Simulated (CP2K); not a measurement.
# C2H7BClS− (SMILES CS[BH-](C)Cl): IPEA1-xTB

What is the energy difference between two shapes of C2H7BClS− at IPEA1-xTB? 

Program for the calculation: CP2K 2026.2.

2 further runs of the same task are left out: 1 that didn't finish, 1 set aside as unsound or not needed.

### 1 The system as given

C2H7BClS− has 12 atoms, charge -1, and is taken as a singlet. As SMILES, `CS[BH-](C)Cl`. The coordinates come from a GFN2-xTB relaxation. This is one conformer, not always the lowest.

Bond lengths: C1–S2 1.818 Å, S2–B3 1.962 Å, B3–C4 1.624 Å, B3–Cl5 1.865 Å, C1–H6 1.088 Å, C1–H7 1.088 Å, C1–H8 1.086 Å, B3–H9 1.200 Å, C4–H10 1.092 Å, C4–H11 1.093 Å, C4–H12 1.091 Å. Some angles: C1–S2–B3 98.0°, S2–B3–C4 110.1°, S2–B3–Cl5 108.3°, C4–B3–Cl5 108.9°, S2–C1–H6 109.5°, S2–C1–H7 109.8°, S2–C1–H8 107.9°, S2–B3–H9 106.8°, C4–B3–H9 114.9°, Cl5–B3–H9 107.6°.

### 2 Energy and gradient at IPEA1-xTB

The input, gas.inp:

```
&GLOBAL
  PROJECT_NAME gas
  RUN_TYPE ENERGY_FORCE
  PRINT_LEVEL MEDIUM
&END GLOBAL

&FORCE_EVAL
  METHOD Quickstep
  &DFT
    CHARGE -1
    MULTIPLICITY 1
    &QS
      METHOD XTB
      EPS_DEFAULT 1.0E-10
      &XTB
        GFN_TYPE TBLITE
        &TBLITE
          METHOD IPEA1
        &END TBLITE
        CHECK_ATOMIC_CHARGES F
      &END XTB
    &END QS
    &POISSON
      PERIODIC NONE
      POISSON_SOLVER ANALYTIC
    &END POISSON
    &SCF
      SCF_GUESS ATOMIC
      EPS_SCF 1.0E-07
      MAX_SCF 150
      ADDED_MOS 4
      &DIAGONALIZATION
        ALGORITHM STANDARD
      &END DIAGONALIZATION
      &MIXING
        METHOD DIRECT_P_MIXING
        ALPHA 0.4
      &END MIXING
      &SMEAR ON
        METHOD FERMI_DIRAC
        ELECTRONIC_TEMPERATURE [K] 300
      &END SMEAR
    &END SCF
    &PRINT
      &MOMENTS
        PERIODIC F
        REFERENCE COM
        MAX_MOMENT 1
      &END MOMENTS
      &MO ON
        ENERGIES T
        OCCUPATION_NUMBERS T
        NDIGITS 6
        &EACH
          QS_SCF 0
        &END EACH
        ADD_LAST NUMERIC
      &END MO
      &HIRSHFELD OFF
      &END HIRSHFELD
    &END PRINT
  &END DFT
  &SUBSYS
    &CELL
      ABC [angstrom] 16 15.4 15.8
      PERIODIC NONE
    &END CELL
    &COORD
      SCALED T
      C    0.41546344   0.57010325   0.56952627
      S    0.51919781   0.60824870   0.54076108
      B    0.53963281   0.52834221   0.44632563
      C    0.56874344   0.43417532   0.48197437
      Cl   0.62504906   0.57422987   0.37959842
      H    0.37429969   0.57462857   0.51485601
      H    0.41886281   0.50295519   0.59074272
      H    0.39244844   0.61109351   0.62040158
      H    0.47713344   0.52746299   0.40435538
      H    0.58094531   0.38890649   0.43024462
      H    0.52064531   0.40487078   0.52192753
      H    0.62570031   0.43854156   0.51965222
    &END COORD
  &END SUBSYS
  &PRINT
    &FORCES ON
    &END FORCES
  &END PRINT
&END FORCE_EVAL
```

Launch:

```console
OMP_NUM_THREADS=1 cp2k.psmp -i gas.inp > gas.out 2>&1
```

Standard output:

```text
CP2K| version string:                                       CP2K version 2026.2
[...]
 GLOBAL| Method name                                                        CP2K
[...]
 GLOBAL| Run type                                                   ENERGY_FORCE
[...]
                             - Atoms:                                         12
[...]
                             - Spherical basis functions:                     47
[...]
 Number of electrons:                                                         32
[...]
  *** SCF run converged in    13 steps ***
[...]
  Fermi energy:                                                -0.13107195475042
[...]
 TB_DIPOLE| Moment [Debye]         -1.21330758       0.00366898       1.54967906
 TB_DIPOLE| Derivative [a.u.]       0.00000000       0.00000000       0.00000000
[...]
 ENERGY| Total FORCE_EVAL ( QS ) energy [hartree]            -18.864030764874350
 FORCES| Atomic forces [hartree/bohr]
 FORCES|   Atom     x               y               z               |f|
 FORCES|      1  2.38425532E-03  1.62306561E-04 -1.02078403E-03   2.59865675E-03
 FORCES|      2  3.37536245E-03 -7.72523909E-03 -1.08056417E-02   1.37052648E-02
 FORCES|      3  3.04198441E-03  1.88616836E-02 -3.08758520E-03   1.93532932E-02
 FORCES|      4 -2.48409717E-03  6.15229372E-03 -1.88826572E-03   6.89833344E-03
 FORCES|      5 -1.08410101E-02 -2.72582777E-03  1.29754109E-02   1.71265561E-02
 FORCES|      6 -1.04097695E-03  9.33070267E-04 -6.51354938E-04   1.54224395E-03
 FORCES|      7  5.54980892E-04 -1.31133092E-03  8.88967559E-04   1.67864704E-03
 FORCES|      8  4.22597535E-04  1.44035154E-03  8.22058075E-04   1.71142652E-03
 FORCES|      9 -9.94018611E-04 -1.80034154E-03 -2.06187768E-03   2.91215422E-03
 FORCES|     10  2.13331780E-03 -6.71394349E-03 -2.13412163E-03   7.36088019E-03
 FORCES|     11 -1.85776749E-03 -4.44511925E-03  3.37323228E-03   5.88124827E-03
 FORCES|     12  5.30537188E-03 -2.82790359E-03  3.58996210E-03   7.00227373E-03
 FORCES| Sum    -1.13624388E-16 -1.63497688E-16 -7.50267903E-17
[...]
```

Run time: 0.93 s. Hardware: 1 thread of Intel Xeon 6975P-C (Granite Rapids), shared host; peak memory 0.19 GiB.

### 3 The distorted shape at the same level

The input, mol.inp:

```
&FORCE_EVAL
    METHOD QUICKSTEP
    &DFT
        CHARGE -1
        MULTIPLICITY 1
        &QS
            METHOD XTB
            EPS_DEFAULT 1.0E-10
            &XTB
                GFN_TYPE TBLITE
                &TBLITE
                    METHOD IPEA1
                &END TBLITE
                CHECK_ATOMIC_CHARGES F
            &END XTB
        &END QS
        &POISSON
            PERIODIC NONE
            POISSON_SOLVER ANALYTIC
        &END POISSON
        &SCF
            SCF_GUESS ATOMIC
            EPS_SCF 1.0E-07
            MAX_SCF 150
            ADDED_MOS 4
            &DIAGONALIZATION
                ALGORITHM STANDARD
            &END DIAGONALIZATION
            &MIXING
                METHOD DIRECT_P_MIXING
                ALPHA 0.4
            &END MIXING
            &SMEAR ON
                METHOD FERMI_DIRAC
                ELECTRONIC_TEMPERATURE [K] 300
            &END SMEAR
        &END SCF
        &PRINT
            &MOMENTS
                PERIODIC F
                REFERENCE COM
                MAX_MOMENT 1
            &END MOMENTS
            &MO ON
                ENERGIES T
                OCCUPATION_NUMBERS T
                NDIGITS 6
                &EACH
                    QS_SCF 0
                &END EACH
                ADD_LAST NUMERIC
            &END MO
            &HIRSHFELD OFF
            &END HIRSHFELD
        &END PRINT
    &END DFT
    &SUBSYS
        &CELL
            ABC [angstrom] 16.1 15.5 15.8
            PERIODIC NONE
        &END CELL
        &COORD
            SCALED T
            C    0.41406873   0.56656852   0.57024965
            S    0.52403276   0.60678652   0.54189649
            B    0.54137680   0.53241245   0.45049642
            C    0.56902668   0.43551639   0.47972174
            Cl   0.62680550   0.57275400   0.37825611
            H    0.37319450   0.57584123   0.51366225
            H    0.42034866   0.50492865   0.58525307
            H    0.39523798   0.61210723   0.62174389
            H    0.47634189   0.52490039   0.40311111
            H    0.58054115   0.38789277   0.42777813
            H    0.52146848   0.40425716   0.52627307
            H    0.62651481   0.43698110   0.51569801
        &END COORD
    &END SUBSYS
    &PRINT
        &FORCES ON
        &END FORCES
    &END PRINT
&END FORCE_EVAL
&GLOBAL
    PROJECT mol
    RUN_TYPE ENERGY_FORCE
    PRINT_LEVEL MEDIUM
&END GLOBAL
```

Launch:

```console
OMP_NUM_THREADS=1 cp2k.psmp -i mol.inp -o mol.out
```

Standard output:

```text
CP2K| version string:                                       CP2K version 2026.2
[...]
 GLOBAL| Method name                                                        CP2K
[...]
 GLOBAL| Run type                                                   ENERGY_FORCE
[...]
                             - Atoms:                                         12
[...]
                             - Spherical basis functions:                     47
[...]
 Number of electrons:                                                         32
[...]
  *** SCF run converged in    13 steps ***
[...]
  Fermi energy:                                                -0.13603882324782
[...]
 TB_DIPOLE| Moment [Debye]         -1.50923262       0.30023813       2.04952823
 TB_DIPOLE| Derivative [a.u.]       0.00000000       0.00000000       0.00000000
[...]
 ENERGY| Total FORCE_EVAL ( QS ) energy [hartree]            -18.836578958368428
 FORCES| Atomic forces [hartree/bohr]
 FORCES|   Atom     x               y               z               |f|
 FORCES|      1  1.22472752E-02  1.39811426E-01 -4.09749934E-02   1.46205953E-01
 FORCES|      2 -3.75036418E-02 -4.76597261E-03  1.15932727E-02   3.95429086E-02
 FORCES|      3 -2.26657656E-02 -2.25541276E-02 -5.94860450E-02   6.75352881E-02
 FORCES|      4 -2.18610038E-02 -2.63128775E-02  2.47318876E-02   4.22129988E-02
 FORCES|      5 -1.50409867E-02 -7.61125811E-05  1.83438877E-02   2.37220423E-02
 FORCES|      6  1.51335711E-02 -1.44490190E-03  1.89993839E-02   2.43328852E-02
 FORCES|      7  6.92174640E-03 -1.01480538E-01  3.24302695E-02   1.06761100E-01
 FORCES|      8  3.80369092E-03 -2.25157391E-02 -1.57404407E-02   2.77342396E-02
 FORCES|      9  3.01272439E-02  1.21793498E-02  2.43997702E-02   4.06366358E-02
 FORCES|     10 -8.64198677E-03  1.24005653E-02  1.11510585E-02   1.87830791E-02
 FORCES|     11  2.62057463E-02  1.60466079E-02 -3.17928231E-02   4.42155896E-02
 FORCES|     12  1.12741109E-02 -1.28767999E-03  6.34477213E-03   1.30007626E-02
 FORCES| Sum    -1.23165367E-16 -1.06251813E-17  4.80518403E-16
[...]
```

It took 0.93 s on 1 thread of Intel Xeon 6975P-C (Granite Rapids), shared host; peak memory 0.19 GiB.

### 4 What came out

Level: IPEA1-xTB.

| quantity | value |
| --- | --- |
| first shape: total energy | -18.86403 Eh |
| first shape: HOMO energy | -6.77 eV |
| first shape: LUMO energy | -2.69 eV |
| first shape: HOMO–LUMO gap | 4.08 eV |
| first shape: largest force on an atom | 0.995 eV/Å |
| distorted shape: total energy | -18.83658 Eh |
| distorted shape: HOMO energy | -6.91 eV |
| distorted shape: LUMO energy | -2.82 eV |
| distorted shape: HOMO–LUMO gap | 4.09 eV |
| distorted shape: largest force on an atom | 7.518 eV/Å |
| energy change with the atoms displaced | 0.747 eV |

In words: With the atoms displaced the energy rises by 0.75 eV (72.1 kJ/mol). The first shape isn't relaxed at this level, so the change isn't measured from a minimum. The largest force (first shape) is 1.00 eV/Å: the shape isn't a stationary point for this species at this level.
